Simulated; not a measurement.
# RhPb: one candidate structure, part 4 of 4

Aim: relax RhPb from this start, CuAu (L1_0) type (P4/mmm, No. 123), and see where it ends.

DFT PBE, scalar-relativistic, plane waves, PAW.

**9. Rattled and relaxed without symmetry**

Atoms are moved at random (σ = 0.15 Å a coordinate) and the cell is strained at random by about 1.5 %.

File input.yaml:

```yaml
crystal:
  lattice:
    - [0.0433875179, 0.0105550549, 3.3442967741]
    - [6.6489317774, 0.0326847668, 0.0867750357]
    - [0.0326847668, 6.6596420452, 0.0211101099]
  atoms:
    - { symbol: Rh, position: [0.5056360162, 0.2416071192, 0.2482918027] }
    - { symbol: Rh, position: [0.4711658581, 0.2412279854, 0.7340372339] }
    - { symbol: Rh, position: [0.4962817892, 0.7300751526, 0.2773207328] }
    - { symbol: Rh, position: [0.4766610747, 0.7486324708, 0.7737651409] }
    - { symbol: Pb, position: [0.067555913, 0.0035792543, 0.5322766419] }
    - { symbol: Pb, position: [0.946247747, -0.0031132672, 0.9677061081] }
    - { symbol: Pb, position: [1.073562831, 0.500645133, 0.4838826533] }
    - { symbol: Pb, position: [0.9628887708, 0.5373461519, -0.0172803135] }
basis:
  ecutwfc: 420
kpoints:
  mp_grid: { grid: [8, 4, 4] }
hamiltonian:
  xc: pbe
scf:
  occupations: { method: gaussian, width: 0.1 }
output:
  forces: true
  stress: true
  eigenvalues: true
relax:
  adjacent_minimum: "off"
  f_tol: 0.015
  max_steps: 120
  cell: { stress_tol: 0.15 }
```

Started as:

```console
dft run input.yaml --threads 1 --pin off --max-ram 2560MiB --backend cpu --events-out ev --progress --plain --runs-dir out
```

Standard output:

```text
Warning: RAYON_NUM_THREADS=1 ignored (pool sized by the plan → 1); use --threads N
Engine: dft, aarch64-unknown-linux-gnu
Pseudopotentials: kind: paw
Pseudopotential: Rh, paw, valence charge 17, recommended cutoff 420 eV (normal), Rh.paw
Pseudopotential: Pb, paw, valence charge 14, recommended cutoff 420 eV (normal), Pb.paw
Functional definition: PBE
  parameter kappa = 0.804
  parameter beta = 0.06672455060314922
  exchange = pbe_x(kappa = kappa, mu = beta*pi^2/3)
  correlation = pbe_c(beta = beta)
Crystal: 8 atoms, lattice volume = 148.054 Å³
Basis set: ecut = 420 eV, 2905 PW (Γ), exchange–correlation on 48×90×90 points (8 copies of the dense FFT grid, shifted against one another)
Bands: 75, of which v1, the nominal top of the filled ones, is band 62 counted from 1 (61 counted from 0)
Symmetry: 1 space group operations
Space group: P1 (ITA 1), of the structure as read, at distance tolerance 5.3e-5 Å
k-points: 68 of 128 (time reversal used)
Non-local potential: Rh, projectors of the file, l = 0: 3, l = 1: 2, l = 2: 2, l = 3: 1
Non-local potential: Pb, projectors of the file, l = 0: 2, l = 1: 2, l = 2: 2, l = 3: 2
PAW form: soft (Blöchl's): semilocal exchange-correlation on the pseudo side does not see the compensation charge
PAW one-centre angular grid: Rh, 590 points (default); XC on 64 Gauss nodes
PAW one-centre angular grid: Pb, 590 points (default); XC on 64 Gauss nodes
Initial density: superposition of atomic densities (neutral atoms: chi_scale 0, normalization atom), corrected by the library's trained network
Initial wavefunctions: pseudopotential atomic-orbital guess
Functional: x = pbe(κ = 0.804, μ = 0.2195149727645171), c = pbe(β = 0.06672455060314922)
SCF iter   1: F=—  HF=-73234.226011 eV  |F-HF|=—  |Δ(HF+E_count)|=         —  Δρ=5.32e-3  dr2=3.67e-2  ethr=1.77e-3  ⟨swp⟩=6.8  Hψ=21619  notcnv=0  defer=125
preconditioner: auto → Kerker (q_TF=auto, 2.649 Å⁻¹)  [metal: Δε(μ)=0.011 eV  Ē_g=13.192 eV  σ=0.100 eV  W_gap=0.06  n_scr=40 (ndim 8)  ℏωp=29.3 eV  f_vac=0.000  D(μ)=6.22/eV (n_scr^D=50)]
SCF iter   2: F=—  HF=-73234.224441 eV  |F-HF|=—  |Δ(HF+E_count)|=   1.57e-3  Δρ=2.64e-3  dr2=1.21e-2  ethr=2.96e-5  ⟨swp⟩=1.9  Hψ=6685  notcnv=0  defer=139
SCF iter   3: F=—  HF=-73234.223380 eV  |F-HF|=—  |Δ(HF+E_count)|=   1.06e-3  Δρ=4.01e-4  dr2=7.80e-4  ethr=9.75e-6  ⟨swp⟩=1.5  Hψ=4964  notcnv=0  defer=139
SCF iter   4: F=—  HF=-73234.223299 eV  |F-HF|=—  |Δ(HF+E_count)|=   8.10e-5  Δρ=1.13e-4  dr2=4.47e-5  ethr=6.29e-7  ⟨swp⟩=2.0  Hψ=6186  notcnv=0  defer=139
SCF iter   5: F=—  HF=-73234.223273 eV  |F-HF|=—  |Δ(HF+E_count)|=   2.63e-5  Δρ=3.77e-5  dr2=4.89e-6  ethr=3.60e-8  ⟨swp⟩=2.2  Hψ=6575  notcnv=0  defer=139
SCF iter   6: F=—  HF=-73234.223272 eV  |F-HF|=—  |Δ(HF+E_count)|=   6.00e-7  Δρ=1.12e-5  dr2=2.64e-7  ethr=3.94e-9  ⟨swp⟩=2.0  Hψ=6337  notcnv=0  defer=139
SCF iter   7: F=-73234.223272 eV  HF=-73234.223272 eV  |F-HF|=1.66e-8  |Δ(HF+E_count)|=   7.16e-9  Δρ=3.97e-6  dr2=3.01e-8  ethr=8.06e-11  ⟨swp⟩=12.6  Hψ=27415  notcnv=0
SCF 1 converged in 7 iterations: F = -73234.223272 eV  dr2 = 3.01e-8
relax step   1: F+E_penalty+E_count = -73234.22327188 eV  Δ(F+E_penalty+E_count) = +0.000e0 eV  max|allowed force component| = 3.485e0 eV/Å  Δτ_max = 0.0000 Å  P = +13.922 GPa  Ω = 148.054 Å³  (7 SCF iters, dr2 threshold 1.00e-7 eV, accepted)
Crystal: 8 atoms, lattice volume = 157.583 Å³
Basis set: ecut = 420 eV, 3087 PW (Γ), exchange–correlation on 48×90×90 points (8 copies of the dense FFT grid, shifted against one another)
Initial density: handed on by an earlier stage of this run
Initial wavefunctions: those handed on with the density
iter 1 solved again at ethr=6.89e-4 eV; its pass at ethr=3.10e-3 eV (dr2=8.54e-1 eV) is discarded
SCF iter   1: F=—  HF=-73235.956009 eV  |F-HF|=—  |Δ(HF+E_count)|=         —  Δρ=1.86e-2  dr2=8.49e-1  ethr=6.89e-4  ⟨swp⟩=2.1  Hψ=24819  notcnv=0
preconditioner: auto → Kerker (q_TF=auto, 2.621 Å⁻¹)  [metal: Δε(μ)=0.040 eV  Ē_g=12.741 eV  σ=0.100 eV  W_gap=0.22  n_scr=48 (ndim 8)  ℏωp=28.4 eV  f_vac=0.000  D(μ)=6.90/eV (n_scr^D=70)]
SCF iter   2: F=—  HF=-73235.902685 eV  |F-HF|=—  |Δ(HF+E_count)|=   5.33e-2  Δρ=9.26e-3  dr2=2.56e-1  ethr=6.84e-4  ⟨swp⟩=1.2  Hψ=5125  notcnv=0
SCF iter   3: F=—  HF=-73235.879849 eV  |F-HF|=—  |Δ(HF+E_count)|=   2.28e-2  Δρ=1.56e-3  dr2=7.45e-3  ethr=2.06e-4  ⟨swp⟩=1.0  Hψ=5100  notcnv=0
SCF iter   4: F=—  HF=-73235.879771 eV  |F-HF|=—  |Δ(HF+E_count)|=   7.71e-5  Δρ=3.92e-4  dr2=2.51e-4  ethr=6.01e-6  ⟨swp⟩=2.0  Hψ=6607  notcnv=0
SCF iter   5: F=—  HF=-73235.879711 eV  |F-HF|=—  |Δ(HF+E_count)|=   6.04e-5  Δρ=1.85e-4  dr2=8.32e-5  ethr=2.03e-7  ⟨swp⟩=2.1  Hψ=9048  notcnv=0
SCF iter   6: F=—  HF=-73235.879706 eV  |F-HF|=—  |Δ(HF+E_count)|=   5.21e-6  Δρ=4.09e-5  dr2=5.95e-6  ethr=6.71e-8  ⟨swp⟩=1.1  Hψ=5108  notcnv=0
SCF iter   7: F=-73235.879705 eV  HF=-73235.879705 eV  |F-HF|=2.08e-7  |Δ(HF+E_count)|=   5.81e-7  Δρ=2.40e-5  dr2=4.86e-7  ethr=6.45e-10  ⟨swp⟩=9.4  Hψ=25269  notcnv=0
SCF 2 converged in 7 iterations: F = -73235.879705 eV  dr2 = 4.86e-7
relax step   2: F+E_penalty+E_count = -73235.87970504 eV  Δ(F+E_penalty+E_count) = -1.656e0 eV  max|allowed force component| = 6.620e-1 eV/Å  Δτ_max = 0.1944 Å  P = -0.220 GPa  Ω = 157.583 Å³  energy of the carried Pulay correction = -3.151e-3 eV  (7 SCF iters, dr2 threshold 8.00e-7 eV, accepted)
Crystal: 8 atoms, lattice volume = 153.219 Å³
Basis set: ecut = 420 eV, 3019 PW (Γ), exchange–correlation on 48×90×90 points (8 copies of the dense FFT grid, shifted against one another)
iter 1 solved again at ethr=9.08e-5 eV; its pass at ethr=3.10e-3 eV (dr2=1.13e-1 eV) is discarded
SCF iter   1: F=—  HF=-73236.198288 eV  |F-HF|=—  |Δ(HF+E_count)|=         —  Δρ=1.20e-2  dr2=1.14e-1  ethr=9.08e-5  ⟨swp⟩=2.4  Hψ=26378  notcnv=0
preconditioner: auto → Kerker (q_TF=auto, 2.634 Å⁻¹)  [metal: Δε(μ)=0.018 eV  Ē_g=12.859 eV  σ=0.100 eV  W_gap=0.10  n_scr=42 (ndim 8)  ℏωp=28.8 eV  f_vac=0.000  D(μ)=5.76/eV (n_scr^D=38)]
SCF iter   2: F=—  HF=-73236.180426 eV  |F-HF|=—  |Δ(HF+E_count)|=   1.79e-2  Δρ=6.57e-3  dr2=4.46e-2  ethr=9.08e-5  ⟨swp⟩=1.0  Hψ=5104  notcnv=0
SCF iter   3: F=—  HF=-73236.171717 eV  |F-HF|=—  |Δ(HF+E_count)|=   8.71e-3  Δρ=1.00e-3  dr2=2.05e-3  ethr=3.59e-5  ⟨swp⟩=2.8  Hψ=8575  notcnv=0
SCF iter   4: F=—  HF=-73236.171287 eV  |F-HF|=—  |Δ(HF+E_count)|=   4.29e-4  Δρ=2.48e-4  dr2=8.56e-5  ethr=1.65e-6  ⟨swp⟩=2.4  Hψ=7987  notcnv=0
SCF iter   5: F=—  HF=-73236.171333 eV  |F-HF|=—  |Δ(HF+E_count)|=   4.58e-5  Δρ=7.14e-5  dr2=8.60e-6  ethr=6.90e-8  ⟨swp⟩=2.7  Hψ=8808  notcnv=0
SCF iter   6: F=—  HF=-73236.171332 eV  |F-HF|=—  |Δ(HF+E_count)|=   6.96e-7  Δρ=2.15e-5  dr2=8.76e-7  ethr=6.94e-9  ⟨swp⟩=2.4  Hψ=8434  notcnv=0
SCF iter   7: F=-73236.171332 eV  HF=-73236.171332 eV  |F-HF|=3.10e-8  |Δ(HF+E_count)|=   5.34e-8  Δρ=6.45e-6  dr2=6.34e-8  ethr=6.45e-10  ⟨swp⟩=9.0  Hψ=22245  notcnv=0
SCF 3 converged in 7 iterations: F = -73236.171332 eV  dr2 = 6.34e-8
relax step   3: F+E_penalty+E_count = -73236.17133232 eV  Δ(F+E_penalty+E_count) = -2.916e-1 eV  max|allowed force component| = 2.493e-2 eV/Å  Δτ_max = 0.1912 Å  P = +1.014 GPa  Ω = 153.219 Å³  energy of the carried Pulay correction = -1.733e-3 eV  (7 SCF iters, dr2 threshold 8.00e-7 eV, accepted)
Crystal: 8 atoms, lattice volume = 154.515 Å³
iter 1 solved again at ethr=5.53e-7 eV; its pass at ethr=3.10e-3 eV (dr2=6.86e-4 eV) is discarded
SCF iter   1: F=—  HF=-73236.175972 eV  |F-HF|=—  |Δ(HF+E_count)|=         —  Δρ=1.02e-3  dr2=6.79e-4  ethr=5.53e-7  ⟨swp⟩=2.3  Hψ=23467  notcnv=0
preconditioner: auto → Resta (q_TF=auto, 2.630 Å⁻¹)  ε∞=6.0  [insulator: Δε(μ)=0.123 eV  Ē_g=12.811 eV  σ=0.100 eV  W_gap=0.51  n_scr=50 (ndim 8)  ℏωp=28.7 eV  f_vac=0.000  D(μ)=6.09/eV (n_scr^D=50)  ε∞_Penn≈6.0]
SCF iter   2: F=—  HF=-73236.175898 eV  |F-HF|=—  |Δ(HF+E_count)|=   7.37e-5  Δρ=5.42e-4  dr2=2.15e-4  ethr=5.47e-7  ⟨swp⟩=1.0  Hψ=5100  notcnv=0
SCF iter   3: F=—  HF=-73236.175860 eV  |F-HF|=—  |Δ(HF+E_count)|=   3.87e-5  Δρ=5.80e-5  dr2=4.56e-6  ethr=1.73e-7  ⟨swp⟩=2.1  Hψ=8241  notcnv=0
iter 4 did not close the SCF: its close was put off for the readings that it lacked (scf_convergence_deferred on its scf_iter line)
SCF iter   4: F=-73236.175859 eV  HF=-73236.175859 eV  |F-HF|=1.44e-8  |Δ(HF+E_count)|=   4.40e-7  Δρ=1.37e-5  dr2=1.46e-7  ethr=3.68e-9  ⟨swp⟩=2.4  Hψ=8185  notcnv=0
iter 5 did not close the SCF: its close was put off for the readings that it lacked (scf_convergence_deferred on its scf_iter line)
SCF iter   5: F=-73236.175859 eV  HF=-73236.175859 eV  |F-HF|=2.68e-9  |Δ(HF+E_count)|=   2.81e-8  Δρ=2.80e-6  dr2=8.83e-9  ethr=1.17e-10  ⟨swp⟩=2.5  Hψ=8221  notcnv=0
SCF iter   6: F=-73236.175859 eV  HF=-73236.175859 eV  |F-HF|=8.73e-11  |Δ(HF+E_count)|=  6.40e-10  Δρ=7.13e-7  dr2=3.62e-10  ethr=7.12e-12  ⟨swp⟩=5.8  Hψ=18933  notcnv=0
SCF 4 converged in 6 iterations: F = -73236.175859 eV  dr2 = 3.62e-10
relax step   4: F+E_penalty+E_count = -73236.17585932 eV  Δ(F+E_penalty+E_count) = -4.527e-3 eV  max|allowed force component| = 2.525e-3 eV/Å  Δτ_max = 0.0089 Å  P = +0.002 GPa  Ω = 154.515 Å³  energy of the carried Pulay correction = -2.158e-3 eV  (6 SCF iters, dr2 threshold 8.00e-7 eV, accepted)
Basis set: ecut = 420 eV, 3019 PW (Γ), exchange–correlation on 48×96×96 points (8 copies of the dense FFT grid, shifted against one another)
Initial wavefunctions: pseudopotential atomic-orbital guess (no wavefunctions were taken with the density)
iter 1 solved again at ethr=2.06e-8 eV; its pass at ethr=3.10e-3 eV (dr2=2.56e-5 eV) is discarded
SCF iter   1: F=—  HF=-73236.176594 eV  |F-HF|=—  |Δ(HF+E_count)|=         —  Δρ=4.33e-4  dr2=7.80e-6  ethr=2.06e-8  ⟨swp⟩=4.1  Hψ=36128  notcnv=0
preconditioner: auto → Resta (q_TF=auto, 2.630 Å⁻¹)  ε∞=6.0  [insulator: Δε(μ)=0.123 eV  Ē_g=12.808 eV  σ=0.100 eV  W_gap=0.51  n_scr=50 (ndim 8)  ℏωp=28.7 eV  f_vac=0.000  D(μ)=6.09/eV (n_scr^D=50)  ε∞_Penn≈6.0]
SCF iter   2: F=—  HF=-73236.177402 eV  |F-HF|=—  |Δ(HF+E_count)|=   8.08e-4  Δρ=2.19e-4  dr2=1.93e-6  ethr=6.29e-9  ⟨swp⟩=1.0  Hψ=5100  notcnv=0
SCF iter   3: F=—  HF=-73236.177650 eV  |F-HF|=—  |Δ(HF+E_count)|=   2.48e-4  Δρ=6.93e-6  dr2=7.99e-9  ethr=1.56e-9  ⟨swp⟩=2.4  Hψ=9287  notcnv=0
iter 4 did not close the SCF: its close was put off for the readings that it lacked (scf_convergence_deferred on its scf_iter line)
SCF iter   4: F=-73236.177650 eV  HF=-73236.177650 eV  |F-HF|=5.82e-11  |Δ(HF+E_count)|=   2.03e-7  Δρ=4.28e-7  dr2=1.70e-10  ethr=6.44e-12  ⟨swp⟩=2.0  Hψ=8295  notcnv=0
iter 5 did not close the SCF: its close was put off for the readings that it lacked (scf_convergence_deferred on its scf_iter line)
SCF iter   5: F=-73236.177650 eV  HF=-73236.177650 eV  |F-HF|=0.00e0  |Δ(HF+E_count)|=  2.91e-11  Δρ=1.08e-7  dr2=8.75e-12  ethr=1.00e-12  ⟨swp⟩=1.1  Hψ=5111  notcnv=0
SCF iter   6: F=-73236.177650 eV  HF=-73236.177650 eV  |F-HF|=1.46e-11  |Δ(HF+E_count)|=  1.46e-11  Δρ=2.27e-8  dr2=4.62e-13  ethr=1.00e-12  ⟨swp⟩=5.3  Hψ=18314  notcnv=0
SCF 5 converged in 6 iterations: F = -73236.177650 eV  dr2 = 4.62e-13
relax step   5: F+E_penalty+E_count = -73236.17765039 eV  Δ(F+E_penalty+E_count) = -1.791e-3 eV  max|allowed force component| = 2.525e-3 eV/Å  Δτ_max = 0.0000 Å  P = -0.007 GPa  Ω = 154.515 Å³  stress off target by 2.80e-2 GPa  SCF on the basis re-selected at this cell (its energy is not comparable with the rows above)  (6 SCF iters)
basis re-selected at this cell: Δ(F+E_penalty+E_count) = -1.791e-3 eV, ΔP = -0.009 GPa vs the last step (what re-selecting the basis moved, of the pressure what is left beyond the Pulay correction that the steps carried, after the strain that the cell walked since its last selection, with what the two solves' SCF thresholds leave and, on support functions, any second-order correction that the steps lacked; it is no measure of the basis error at this ecutwfc). The dense FFT grid was sized anew with the basis: this SCF ran on 24×48×48 points, the steps before it on 24×45×45, so part of this shift can come from that change (see relax.cell in the input reference). This SCF's stress stands 2.80e-2 GPa from its target on what of the cell is left free (relax.cell.stress_tol is 1.50e-1 GPa) and its largest allowed force component is 2.52e-3 eV/Å (relax.f_tol is 1.50e-2 eV/Å): within both
SCF converged after 6 iterations
Free energy (F): -73236.177650 eV
Harris-Foulkes:  -73236.177650 eV  (|F-HF|=1.46e-11)
Internal energy: -73236.147207 eV  (E = F + TS)
E sigma→0 (E₀):  -73236.162429 eV
Entropy (-TS):   -0.030444 eV (-3.805 meV/atom)
Fermi energy:    16.809117 eV
--- Per-component energies (eV) ---
  E_band       = -489.686763
  E_kinetic    = 3473.877541
  E_local      = -10924.990774  (includes V_loc(G=0)·N_el)
  E_nonlocal   = 2840.404932
  E_hartree    = 4114.984617
  E_xc         = -1766.302389
  E_vxc        = -1639.862181  (∫ρ·V_xc dr)
  E_paw        = -55998.545416  (= ΣΔE_a)
  E_vpaw       = -2469.089652  (= ΣTr[D̂ρ^β])
  E_aug_tail   = 0.004093  (compensation charges beyond the density's cutoff)
  E_ewald      = -14975.579810
  E_smearing   = -0.030444  (= −TS)
  E_closure    = -0.000000  (closes the sum)
  Σ components = -73236.177650   (vs F -73236.177650, Δ=0.00e0)
--- Forces (eV/Å), atoms counted from 1 ---
  atom   1  Rh    -0.00037027     0.00108451     0.00106435
  atom   2  Rh    -0.00025655     0.00168433    -0.00136495
  atom   3  Rh    -0.00011562    -0.00146495    -0.00173013
  atom   4  Rh     0.00002300    -0.00061046     0.00093311
  atom   5  Pb     0.00143106     0.00252452     0.00095280
  atom   6  Pb    -0.00234260    -0.00068653     0.00029868
  atom   7  Pb     0.00181626    -0.00039128     0.00007999
  atom   8  Pb    -0.00018525    -0.00214013    -0.00023387
  max |Σ_I F_I| component: 2.15e-8 eV/Å
--- Stress (GPa, compression-positive) ---
        0.027197      -0.001731       0.006305
       -0.001731      -0.022828       0.002056
        0.006305       0.002056      -0.025412
  P = ⅓ Tr σ = -0.0070 GPa (-0.070 kbar)
--- Band table (eV; the first three rows and the last of 68) ---
  k-point 0: bands = ["-60.9930", "-60.9914", "-60.9913", "-60.9898", "-28.9671", "-28.9666", "-28.9630", "-28.9624", "-28.9325", "-28.9323", "-28.9320", "-28.9301", "-28.9299", "-28.9298", "-28.9297", "-28.9269", "-0.4457", "-0.4434", "-0.4068", "-0.4048", "-0.3581", "-0.2686", "-0.1799", "-0.1788", "-0.1588", "-0.1587", "-0.1578", "-0.1573", "-0.1146", "-0.1131", "-0.0590", "-0.0585", "-0.0585", "-0.0354", "-0.0352", "0.1250", "4.8796", "7.3347", "7.3460", "8.4436", "10.7063", "10.7072", "13.7130", "13.7213", "13.9888", "13.9904", "14.0088", "14.0115", "14.2329", "14.3903", "14.3909", "14.3917", "14.4001", "15.2150", "15.2169", "15.5833", "15.5864", "15.6794", "15.6824", "15.6826", "16.3056", "16.6005", "16.6114", "17.0508", "19.4967", "19.5705", "19.5720", "19.6012", "22.5342", "23.7410", "24.4606", "24.4681", "24.4694", "24.4813", "24.9755"]
  k-point 1: bands = ["-60.9927", "-60.9916", "-60.9911", "-60.9901", "-28.9665", "-28.9636", "-28.9616", "-28.9576", "-28.9373", "-28.9346", "-28.9321", "-28.9317", "-28.9305", "-28.9301", "-28.9294", "-28.9273", "-0.4396", "-0.4125", "-0.3951", "-0.3724", "-0.3299", "-0.2786", "-0.1890", "-0.1768", "-0.1621", "-0.1618", "-0.1582", "-0.1435", "-0.1430", "-0.0905", "-0.0736", "-0.0731", "-0.0568", "-0.0551", "-0.0386", "0.0804", "5.0989", "6.6927", "7.4598", "8.2163", "10.9760", "11.6685", "12.8288", "13.9221", "13.9341", "13.9921", "14.0059", "14.1262", "14.3512", "14.5035", "14.5255", "14.5286", "14.5379", "15.0850", "15.2671", "15.4098", "15.4151", "15.5259", "15.6005", "15.6683", "16.4224", "16.4860", "16.6056", "17.6004", "18.0775", "20.1266", "20.1522", "20.1552", "21.7817", "23.2036", "23.2271", "23.6345", "23.8659", "24.3164", "24.3793"]
  k-point 2: bands = ["-60.9922", "-60.9921", "-60.9907", "-60.9905", "-28.9652", "-28.9650", "-28.9495", "-28.9494", "-28.9462", "-28.9461", "-28.9314", "-28.9312", "-28.9310", "-28.9308", "-28.9284", "-28.9283", "-0.4262", "-0.4258", "-0.3140", "-0.3135", "-0.2781", "-0.2776", "-0.2608", "-0.2604", "-0.1695", "-0.1691", "-0.1089", "-0.1085", "-0.1084", "-0.1081", "-0.1080", "-0.1076", "-0.0471", "-0.0467", "-0.0168", "-0.0164", "5.7401", "5.7414", "7.7848", "7.7859", "11.7353", "11.7368", "13.2529", "13.2543", "13.9987", "13.9991", "14.2055", "14.2067", "14.3900", "14.3906", "14.7851", "14.7861", "14.9112", "14.9125", "14.9191", "14.9205", "15.3926", "15.3933", "15.6342", "15.6346", "16.5614", "16.5617", "16.6252", "16.6290", "19.2584", "19.2614", "21.4754", "21.4764", "21.5010", "21.5021", "21.9159", "21.9188", "24.1399", "24.1410", "24.3836"]
  k-point 67: bands = ["-60.9899", "-60.9899", "-60.9898", "-60.9898", "-28.9629", "-28.9629", "-28.9628", "-28.9627", "-28.9453", "-28.9453", "-28.9452", "-28.9451", "-28.9449", "-28.9447", "-28.9446", "-28.9446", "-0.2671", "-0.2671", "-0.2670", "-0.2670", "-0.2294", "-0.2293", "-0.2293", "-0.2293", "-0.1739", "-0.1738", "-0.1735", "-0.1733", "-0.1546", "-0.1546", "-0.1543", "-0.1541", "0.0165", "0.0166", "0.0168", "0.0170", "8.3299", "8.3301", "8.3310", "8.3319", "12.2894", "12.2899", "12.2910", "12.2915", "13.3880", "13.3884", "13.3891", "13.3894", "14.9098", "14.9103", "14.9110", "14.9113", "15.2968", "15.2971", "15.2978", "15.2981", "15.9045", "15.9050", "15.9053", "15.9053", "16.8210", "16.8212", "16.8213", "16.8215", "17.8383", "17.8385", "17.8392", "17.8396", "21.4126", "21.4134", "21.4146", "21.4155", "22.2616", "22.2617", "22.2624"]
--- Relaxed structure (4 steps of the walk, 4 accepted, 1 SCFs on fresh bases) ---
  F+E_penalty+E_count = -73236.17765039 eV   max|allowed force component| = 2.525e-3 eV/Å   (the final SCF, on the basis selected at the relaxed cell)
  cell:  # Å, volume = 154.5150 Å³
    - [-0.0005793938320619932, -0.00017861255805868594, 3.381856203603351]
    - [6.7554814940810965, 0.00032578912170795995, -0.0010479058462321555]
    - [0.00028925986933129027, 6.763308344431205, -0.00036381881176092423]
  atoms:
    - { symbol: Rh, position: [0.4998711158009885, 0.2500455348027311, 0.24989474020448138] }
    - { symbol: Rh, position: [0.5000907813104892, 0.24999909173726367, 0.7497658213362537] }
    - { symbol: Rh, position: [0.5001894291267315, 0.7499806418925761, 0.2502021126667998] }
    - { symbol: Rh, position: [0.49990653387661754, 0.7499929565524344, 0.7501190789343765] }
    - { symbol: Pb, position: [-8.30819855759735e-5, -7.728669231207082e-5, 0.49992455444780426] }
    - { symbol: Pb, position: [0.9999875832378978, 8.471031026009688e-5, 0.9999808849190971] }
    - { symbol: Pb, position: [1.0000100564132623, 0.49993059131866263, 0.5000522550648819] }
    - { symbol: Pb, position: [1.0000275822195888, 0.5000437600783846, 6.0552526305139565e-5] }
```

Run time: 8.5 min. Hardware: 1 thread of Arm Neoverse V1, shared host; peak memory 0.77 GiB.

The steps of the relaxation:

```
step  E - E(step 1) (eV/cell)  largest force component (eV/Å)  pressure (GPa)  volume (Å³)
   1                   0.0000                          3.4854           13.92       148.05
   2                  -1.6564                          0.6620           -0.22       157.58
   3                  -1.9481                          0.0249            1.01       153.22
   4                  -1.9526                          0.0025            0.00       154.51
   5                  -1.9544                          0.0025           -0.01       154.51
```

Step 1 is the start. Step 5 repeats the geometry before it on a plane-wave basis chosen anew for that cell, so its energy need not be comparable with the rows above.

|  | before | after | change |
| --- | --- | --- | --- |
| a (Å) | 3.345 | 3.382 | +1.1 % |
| b (Å) | 6.650 | 6.755 | +1.6 % |
| c (Å) | 6.660 | 6.763 | +1.6 % |
| α (°) | 89.43 | 89.99 | +0.6 % |
| β (°) | 89.63 | 90.01 | +0.4 % |
| γ (°) | 88.51 | 90.02 | +1.7 % |
| volume (Å³/atom) | 18.51 | 19.31 | +4.4 % |
| shortest distance (Å) | 2.503 | 2.925 | +16.9 % |
| space group (0.01 Å) | P1 | Pm-3m | changed |

Against the unmoved cell on the same mesh the energy changed by +0.0 meV/atom and the volume by +0.0 %; the space group found is Pm-3m at a tolerance of 0.1 Å. The structure came back, so it is at least locally stable in this cell.

**10. Results**

This closing draws on all 4 parts. Changes of volume or cell count from the first structure of part 1.

Formation energies count from the elements, computed with the same settings in runs not shown here.

```
                          quantity                                                                      value
                              cell  a = 3.380 Å, b = 3.380 Å, c = 3.380 Å, α = 90.00°, β = 90.00°, γ = 90.00°
                       space group                                                            Pm-3m (No. 221)
                            volume                                                              19.31 Å³/atom
                   gap on the mesh                                                               none (metal)
formation energy from the elements                                                             +0.134 eV/atom
```

**Reading.** The structure ended in another space group than at the start: P4/mmm to Pm-3m. The formation energy of +0.13 eV/atom is positive, so the elements lie lower than this structure; another structure of the compound can lie lower. The runs treat Pb without spin-orbit coupling.
